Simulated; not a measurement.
# Al3Pt2: one candidate of a structure search, part 3 of 3

Where does this trial cell of Al3Pt2 go when cell and atoms are let free?

DFT PBE, scalar-relativistic, plane waves, PAW. Earlier steps stand in the parts before.

## (4) Relaxation on the finer mesh

The end of the coarse run is made exact in the group found at a tolerance of 0.06 Å and reduced to its primitive cell.

Input file input.yaml:

```yaml
crystal:
  lattice:
    - [4.0291393433, 0.0, 0.0]
    - [0.0, 4.0291393433, 0.0]
    - [0.0, 0.0, 5.4353248547]
  atoms:
    - { symbol: Al, position: [0.5, 0.0, 0.5] }
    - { symbol: Al, position: [0.0, 0.5, 0.5] }
    - { symbol: Al, position: [0.5, 0.5, 0.0] }
    - { symbol: Pt, position: [0.0, 0.0, 0.2343632884] }
    - { symbol: Pt, position: [0.0, 0.0, 0.7656367116] }
basis:
  ecutwfc: 420
kpoints:
  mp_grid: { grid: [10, 10, 8] }
hamiltonian:
  xc: pbe
scf:
  occupations: { method: gaussian, width: 0.1 }
output:
  forces: true
  stress: true
  eigenvalues: true
relax:
  adjacent_minimum: "off"
  f_tol: 0.01
  max_steps: 80
  cell: { stress_tol: 0.05 }
```

Started as:

```
$ dft run input.yaml --threads 1 --pin off --max-ram 2560MiB --backend cpu --events-out ev --progress --plain --runs-dir out
```

What it wrote (excerpt; [...] marks lines left out):

```text
Warning: RAYON_NUM_THREADS=1 ignored (pool sized by the plan → 1); use --threads N
[...]
Pseudopotentials: kind: paw
Pseudopotential: Al, paw, valence charge 3, recommended cutoff 420 eV (normal), Al.paw
Pseudopotential: Pt, paw, valence charge 18, recommended cutoff 420 eV (normal), Pt.paw
Functional definition: PBE
[...]
Crystal: 5 atoms, lattice volume = 88.237 Å³
[...]
  cell:  # Å, volume = 88.5022 Å³
    - [4.042820667473839, 0.0, 0.0]
    - [0.0, 4.042820667473839, 0.0]
    - [0.0, 0.0, 5.4148313828144055]
  atoms:
    - { symbol: Al, position: [0.5, 2.9408223560180837e-37, 0.5] }
    - { symbol: Al, position: [5.302816184819908e-36, 0.5, 0.5] }
    - { symbol: Al, position: [0.5, 0.5, 0.0] }
    - { symbol: Pt, position: [9.616022306979765e-37, 2.999172005939077e-37, 0.2348245947257714] }
    - { symbol: Pt, position: [5.881644712036167e-37, 2.999172005939077e-37, 0.7651754052742284] }
```

Run time: 43 s. Hardware: 1 thread of Arm Neoverse V2, shared host; peak memory 0.48 GiB.

The steps of the relaxation:

| step | energy from step 1 (eV/cell) | largest force component (eV/Å) | pressure (GPa) | volume (Å³) |
| --- | --- | --- | --- | --- |
| 1 | 0.0000 | 0.0032 | 0.13 | 88.24 |
| 2 | -0.0013 | 0.0110 | 0.09 | 88.51 |
| 3 | -0.0016 | 0.0020 | 0.00 | 88.50 |
| 4 | -0.0017 | 0.0020 | 0.00 | 88.50 |

Step 1 is the start. Step 4 repeats the geometry before it on a plane-wave basis chosen anew for that cell, so its energy need not be comparable with the rows above.

|  | before | after | change |
| --- | --- | --- | --- |
| a (Å) | 4.029 | 4.043 | +0.3 % |
| b (Å) | 4.029 | 4.043 | +0.3 % |
| c (Å) | 5.435 | 5.415 | -0.4 % |
| volume (Å³/atom) | 17.65 | 17.70 | +0.3 % |
| shortest distance (Å) | 2.479 | 2.479 | 0.0 % |
| space group (0.01 Å) | P4/mmm | P4/mmm | same |

The run keeps the 16 symmetry operations of the start, so it could not have lowered the symmetry.

## (5) Summary of results

This closing draws on all 3 parts. Changes of volume or cell count from the first structure of part 1.

| quantity | value |
| --- | --- |
| symmetry at the end (tolerance 0.05 Å) | space group P4/mmm (No. 123) |
| conventional cell | a = 4.043 Å, b = 4.043 Å, c = 5.415 Å, α = 90.00°, β = 90.00°, γ = 90.00° |
| volume | 17.70 Å³/atom |
| energy over the elements | -0.46 eV/atom |
| gap on the mesh | none (metal) |

In words: The symmetry goes from space group P4mm (No. 99) to space group P4/mmm (No. 123), and the volume per atom shrinks by 3.0 % from the first guess. It lies below the elements, which doesn't yet make it stable: competing phases were not computed in this session. No finished test with a distortion of lower symmetry is shown, so the end may be a saddle point. The runs treat Pt without spin-orbit coupling.
